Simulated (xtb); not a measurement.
**C4H7Al (SMILES [CH3][AlH][CH]1C=C1): GFN1-xTB**

We compute a structure relaxation of C4H7Al. 

The results are computed with xtb 6.7.1.

5 further runs of the same task are left out: 5 set aside as unsound or not needed.

## (1) The structure to begin with

C4H7Al: 12 atoms, total charge 0, spin state singlet. As SMILES, `[CH3][AlH][CH]1C=C1`. All atoms were displaced at random from a relaxed shape. The run starts from this shape.

Bond lengths: C1–Al2 2.037 Å, Al2–C3 1.955 Å, C3–C4 1.604 Å, C4–C5 1.360 Å, C1–H6 0.987 Å, C1–H7 1.073 Å, C1–H8 1.078 Å, Al2–H9 1.604 Å, C3–H10 1.191 Å, C4–H11 1.033 Å, C5–H12 0.979 Å. Some angles: C1–Al2–C3 130.9°, Al2–C3–C4 130.5°, C3–C4–C5 66.0°, C1–Al2–H9 118.1°, C3–Al2–H9 110.7°, Al2–C1–H6 109.9°, Al2–C1–H7 107.4°, Al2–C1–H8 113.5°, Al2–C3–H10 106.4°, C4–C3–H10 118.3°. A long bond or contact: C3–C5 1.627 Å.

## (2) A geometry optimisation at GFN1-xTB

xtb.inp

```
$chrg 0
$spin 0
$end
```

geom.xyz

```xyz
12

C     -1.98540000    -0.62515000     1.04882000
Al     0.03304000    -0.35411000     1.09306000
C      1.27627000     0.24134000    -0.29277000
C      1.22873000     0.05392000    -1.88459000
C      0.95601000     1.31964000    -1.46790000
H     -2.23409000    -1.39446000     1.61576000
H     -2.26370000    -0.79789000     0.02706000
H     -2.53997000     0.20184000     1.46152000
H      0.78485000    -0.50509000     2.50227000
H      2.33985000     0.34719000     0.23247000
H      1.33820000    -0.74596000    -2.52823000
H      0.79724000     2.23545000    -1.77388000
```

Launch:

```bash
$ xtb --input xtb.inp --opt lax --gfn 1 -- geom.xyz | tee run.log
```

Output:

```text
* xtb version 6.7.1
   ID    Z sym.   atoms
    1    6 C      1, 3-5
    2   13 Al     2
    3    1 H      6-12

           -------------------------------------------------
          |                Calculation Setup                |
           -------------------------------------------------

          program call               : xtb --input xtb.inp --opt lax --gfn 1 -- geom.xyz
          coordinate file            : geom.xyz
          omp threads                :                     1

           -------------------------------------------------
          |                 G F N 1 - x T B                 |
           -------------------------------------------------

      * Hamiltonian:
        H0-scaling (s, p, d)           1.850000    2.250000    2.000000
        zeta-weighting                 0.000000
      * Dispersion:
        s8                             2.400000
        a1                             0.630000
        a2                             5.000000
        s9                             0.000000
      * Repulsion:
        kExp                           1.500000
        rExp                           1.000000
      * Coulomb:
        alpha                          2.000000
        third order                    atomic
        anisotropic                    false
      * Halogen bond correction:
        rad-scale                      1.300000
        damping                        0.440000

          ...................................................
          :                      SETUP                      :
          :.................................................:
          :  # basis functions                  40          :
          :  # atomic orbitals                  39          :
          :  # shells                           25          :
          :  # electrons                        26          :
          :  # halogen bonds                     0          :
          :  max. iterations                   250          :
          :  Hamiltonian                  GFN1-xTB          :
          :  restarted?                      false          :
          :  GBSA solvation                  false          :
          :  PC potential                    false          :
          :  electronic temp.          300.0000000     K    :
          :  accuracy                    1.0000000          :
          :  -> integral cutoff          0.2500000E+02      :
          :  -> integral neglect         0.1000000E-07      :
          :  -> SCF convergence          0.1000000E-05 Eh   :
          :  -> wf. convergence          0.2000000E-04 e    :
          :  Broyden damping             0.4000000          :
          :  net charge                          0          :
          :  unpaired electrons                  0          :
          ...................................................

 iter      E             dE          RMSdq      gap      omega  full diag
   1    -13.5074696 -0.135075E+02  0.841E+00    3.95       0.0  T
   2    -13.5420828 -0.346133E-01  0.505E+00    3.42       1.0  T
   3    -13.5423000 -0.217153E-03  0.462E-01    3.34       1.0  T
[... 6 lines of this table left out ...]
  10    -13.5430946 -0.437961E-10  0.163E-05    3.39    1771.1  T

   *** convergence criteria satisfied after 10 iterations ***

         #    Occupation            Energy/Eh            Energy/eV
      -------------------------------------------------------------
         1        2.0000           -0.6548960             -17.8206
       ...           ...                  ...                  ...
         7        2.0000           -0.5091099             -13.8536
         8        2.0000           -0.5014643             -13.6455
         9        2.0000           -0.4931776             -13.4200
[... 8 lines of this table left out ...]
        18                         -0.1159149              -3.1542
       ...                                ...                  ...
        39                          1.0020154              27.2662
      -------------------------------------------------------------
                  HL-Gap            0.1244331 Eh            3.3860 eV
             Fermi-level           -0.3246112 Eh           -8.8331 eV

 SCC (total)                   0 d,  0 h,  0 min,  0.012 sec
 SCC setup                      ...        0 min,  0.000 sec (  1.096%)
 Dispersion                     ...        0 min,  0.000 sec (  0.477%)
 classical contributions        ...        0 min,  0.000 sec (  0.274%)
 integral evaluation            ...        0 min,  0.004 sec ( 29.386%)
 iterations                     ...        0 min,  0.003 sec ( 26.384%)
 molecular gradient             ...        0 min,  0.005 sec ( 40.875%)
 printout                       ...        0 min,  0.000 sec (  1.358%)

[... 3 lines left out ...]
         :: total energy             -13.332027987380 Eh    ::
[... 38 lines left out ...]
          :   energy convergence         0.2000000E-04 Eh   :
          :   grad. convergence          0.2500000E-02 Eh/α :
[... 26 lines left out ...]
 * total energy  :   -13.3320280 Eh     change       -0.3179679E-12 Eh
[... 16 lines left out ...]
 * total energy  :   -13.3637520 Eh     change       -0.3172398E-01 Eh
[... 18 lines left out ...]
 * total energy  :   -13.3676194 Eh     change       -0.3867412E-02 Eh
[... 17 lines left out ...]
 * total energy  :   -13.3681666 Eh     change       -0.5472624E-03 Eh
[... 17 lines left out ...]
 * total energy  :   -13.3685921 Eh     change       -0.4254764E-03 Eh
[... 18 lines left out ...]
 * total energy  :   -13.3687576 Eh     change       -0.1654970E-03 Eh
[... 17 lines left out ...]
 * total energy  :   -13.3688893 Eh     change       -0.1316753E-03 Eh
[... 17 lines left out ...]
 * total energy  :   -13.3689757 Eh     change       -0.8643285E-04 Eh
[... 17 lines left out ...]
 * total energy  :   -13.3690197 Eh     change       -0.4396936E-04 Eh
[... 17 lines left out ...]
 * total energy  :   -13.3690576 Eh     change       -0.3788857E-04 Eh
[... 17 lines left out ...]
 * total energy  :   -13.3690847 Eh     change       -0.2716675E-04 Eh
[... 17 lines left out ...]
 * total energy  :   -13.3690967 Eh     change       -0.1190232E-04 Eh
[... 4 lines left out ...]
   *** GEOMETRY OPTIMIZATION CONVERGED AFTER 12 ITERATIONS ***
[... 2 lines left out ...]
 total energy gain   :        -0.0370687 Eh      -23.2609 kcal/mol
[... 15 lines left out ...]
 final structure:
[... 39 lines left out ...]
          |                Final Singlepoint                |
[... 19 lines left out ...]
          :  -> SCF convergence          0.1000000E-05 Eh   :
          :  -> wf. convergence          0.2000000E-04 e    :
[... 5 lines left out ...]
 iter      E             dE          RMSdq      gap      omega  full diag
   1    -13.5661575 -0.135662E+02  0.541E-06    3.82       0.0  T
   2    -13.5661575 -0.119016E-12  0.217E-06    3.82   13318.8  T
   3    -13.5661575  0.532907E-14  0.738E-07    3.82   39109.7  T

   *** convergence criteria satisfied after 3 iterations ***

         #    Occupation            Energy/Eh            Energy/eV
      -------------------------------------------------------------
         1        2.0000           -0.6628110             -18.0360
       ...           ...                  ...                  ...
         7        2.0000           -0.5063361             -13.7781
         8        2.0000           -0.5027868             -13.6815
         9        2.0000           -0.4932832             -13.4229
[... 8 lines of this table left out ...]
        18                         -0.1160709              -3.1584
       ...                                ...                  ...
        39                          1.0429827              28.3810
      -------------------------------------------------------------
                  HL-Gap            0.1404696 Eh            3.8224 eV
             Fermi-level           -0.3123940 Eh           -8.5007 eV

 SCC (total)                   0 d,  0 h,  0 min,  0.009 sec
 SCC setup                      ...        0 min,  0.000 sec (  0.850%)
 Dispersion                     ...        0 min,  0.000 sec (  0.628%)
 classical contributions        ...        0 min,  0.000 sec (  0.140%)
 integral evaluation            ...        0 min,  0.003 sec ( 28.473%)
 iterations                     ...        0 min,  0.001 sec ( 10.780%)
 molecular gradient             ...        0 min,  0.005 sec ( 57.833%)
 printout                       ...        0 min,  0.000 sec (  1.193%)

         :::::::::::::::::::::::::::::::::::::::::::::::::::::
         ::                     SUMMARY                     ::
         :::::::::::::::::::::::::::::::::::::::::::::::::::::
         :: total energy             -13.369096651882 Eh    ::
         :: gradient norm              0.001610532402 Eh/a0 ::
         :: HOMO-LUMO gap              3.822372800190 eV    ::
         ::.................................................::
         :: SCC energy               -13.566157542114 Eh    ::
         :: -> electrostatic           0.005915934312 Eh    ::
         :: repulsion energy           0.200713055282 Eh    ::
         :: dispersion energy         -0.003652165049 Eh    ::
         :: halogen bond corr.         0.000000000000 Eh    ::
         :: add. restraining           0.000000000000 Eh    ::
         :: total charge              -0.000000000000 e     ::
         :::::::::::::::::::::::::::::::::::::::::::::::::::::

           -------------------------------------------------
          |                Property Printout                |
           -------------------------------------------------

    * Orbital Energies and Occupations

         #    Occupation            Energy/Eh            Energy/eV
      -------------------------------------------------------------
         1        2.0000           -0.6628110             -18.0360
         2        2.0000           -0.6096372             -16.5891
         3        2.0000           -0.5934522             -16.1487
[... 20 lines of this table left out ...]
        24                         -0.0343855              -0.9357
       ...                                ...                  ...
        39                          1.0429827              28.3810
      -------------------------------------------------------------
                  HL-Gap            0.1404696 Eh            3.8224 eV
             Fermi-level           -0.3123940 Eh           -8.5007 eV

  Mulliken/CM5 charges         n(s)   n(p)   n(d)
     1C    -0.23120 -0.34404   1.020  3.211  0.000
     2Al    0.31763  0.16346   1.360  1.058  0.264
     3C    -0.15421 -0.17593   1.072  3.082  0.000
[... 8 lines of this table left out ...]
    12H     0.04981  0.10418   0.950  0.000  0.000

Wiberg/Mayer (AO) data.
largest (>0.10) Wiberg bond orders for each atom

 ---------------------------------------------------------------------------
     #   Z sym  total        # sym  WBO       # sym  WBO       # sym  WBO
 ---------------------------------------------------------------------------
     1   6 C    3.913 --     7 H    0.937     6 H    0.936     8 H    0.932
                             2 Al   0.909     3 C    0.105
     2  13 Al   2.958 --     1 C    0.909     3 C    0.870     9 H    0.814
[... 10 lines of this table left out ...]
    12   1 H    0.999 --     5 C    0.961
 ---------------------------------------------------------------------------

Topologies differ in total number of bonds
Writing topology from bond orders to xtbtopo.mol

 dipole moment from electron density (au)
     X       Y       Z
  -0.1950   0.1371  -0.6030  total (Debye):    1.648

           -------------------------------------------------
          |                Geometry Summary                 |
           -------------------------------------------------

      molecular mass/u    :       82.0800674
   center of mass at/Å    :        0.2294762       0.0188277       0.0696009
  moments of inertia/u·Å² :        0.6589203E+02   0.2181308E+03   0.2507371E+03
rotational constants/cm⁻¹ :        0.2558372E+00   0.7728221E-01   0.6723230E-01

 * 9 selected distances

     #   Z          #   Z                                           value/Å
     2  13 Al       3   6 C                                       1.9899078 (max)
     4   6 C        5   6 C                                       1.2950675
     1   6 C        6   1 H                                       1.0986243
     1   6 C        7   1 H                                       1.0990913
     1   6 C        8   1 H                                       1.0989250
     2  13 Al       9   1 H                                       1.5917725
     3   6 C       10   1 H                                       1.1038873
     4   6 C       11   1 H                                       1.0709730
     5   6 C       12   1 H                                       1.0709501 (min)

 * 4 distinct bonds (by element types)

   Z      Z             #   av. dist./Å        max./Å        min./Å
   1 H    6 C           6     1.0904085     1.1038873     1.0709501
   6 C    6 C           1     1.2950675     1.2950675     1.2950675
   1 H   13 Al          1     1.5917725     1.5917725     1.5917725
   6 C   13 Al          1     1.9899078     1.9899078     1.9899078

optimized geometry written to: xtbopt.xyz

           -------------------------------------------------
          | TOTAL ENERGY              -13.369096651882 Eh   |
          | GRADIENT NORM               0.001610532402 Eh/α |
          | HOMO-LUMO GAP               3.822372800190 eV   |
           -------------------------------------------------

------------------------------------------------------------------------
------------------------------------------------------------------------
 total:
 * wall-time:     0 d,  0 h,  0 min,  0.161 sec
 *  cpu-time:     0 d,  0 h,  0 min,  0.159 sec
 * ratio c/w:     0.987 speedup
 SCF:
 * wall-time:     0 d,  0 h,  0 min,  0.012 sec
 *  cpu-time:     0 d,  0 h,  0 min,  0.011 sec
 * ratio c/w:     0.931 speedup
 ANC optimizer:
 * wall-time:     0 d,  0 h,  0 min,  0.132 sec
 *  cpu-time:     0 d,  0 h,  0 min,  0.132 sec
 * ratio c/w:     0.997 speedup
```

Standard error:

```text
normal termination of xtb
```

Run time: 0.22 s. Hardware: 1 thread of Intel Xeon at 2.70GHz, shared host.

Step by step:

```csv
step,energy from the first frame kept (eV)
0,0.0000
1,-0.8633
2,-0.9685
3,-0.9834
4,-0.9950
5,-0.9995
6,-1.0030
7,-1.0054
8,-1.0066
9,-1.0076
10,-1.0084
11,-1.0087
```

After the run. Bond lengths: C1–Al2 1.994 Å, Al2–C3 1.990 Å, C3–C4 1.528 Å, C3–C5 1.528 Å, C4–C5 1.295 Å, C1–H6 1.099 Å, C1–H7 1.099 Å, C1–H8 1.099 Å, Al2–H9 1.592 Å, C3–H10 1.104 Å, C4–H11 1.071 Å, C5–H12 1.071 Å. Some angles: C1–Al2–C3 121.6°, Al2–C3–C4 124.0°, Al2–C3–C5 123.2°, C4–C3–C5 50.1°, C3–C4–C5 64.9°, C3–C5–C4 64.9°, C1–Al2–H9 120.7°, C3–Al2–H9 117.7°, Al2–C1–H6 113.3°, Al2–C1–H7 112.9°.

## (3) Outcome

At GFN1-xTB:

| quantity | value |
| --- | --- |
| total energy at the end | -13.36910 Eh |
| dipole moment | 1.65 D |
| HOMO energy | -10.41 eV |
| LUMO energy | -6.59 eV |
| HOMO–LUMO gap | 3.82 eV |
| dispersion energy | -9.59 kJ/mol |

At the final geometry: Bond lengths: C1–Al2 1.994 Å, Al2–C3 1.990 Å, C3–C4 1.528 Å, C3–C5 1.528 Å, C4–C5 1.295 Å, C1–H6 1.099 Å, C1–H7 1.099 Å, C1–H8 1.099 Å, Al2–H9 1.592 Å, C3–H10 1.104 Å, C4–H11 1.071 Å, C5–H12 1.071 Å. Some angles: C1–Al2–C3 121.6°, Al2–C3–C4 124.0°, Al2–C3–C5 123.2°, C4–C3–C5 50.1°, C3–C4–C5 64.9°, C3–C5–C4 64.9°, C1–Al2–H9 120.7°, C3–Al2–H9 117.7°, Al2–C1–H6 113.3°, Al2–C1–H7 112.9°. The optimisation took 12 steps and changed the energy by -1.009 eV. Mulliken charges run from -0.23 on C1 to +0.32 on Al2.
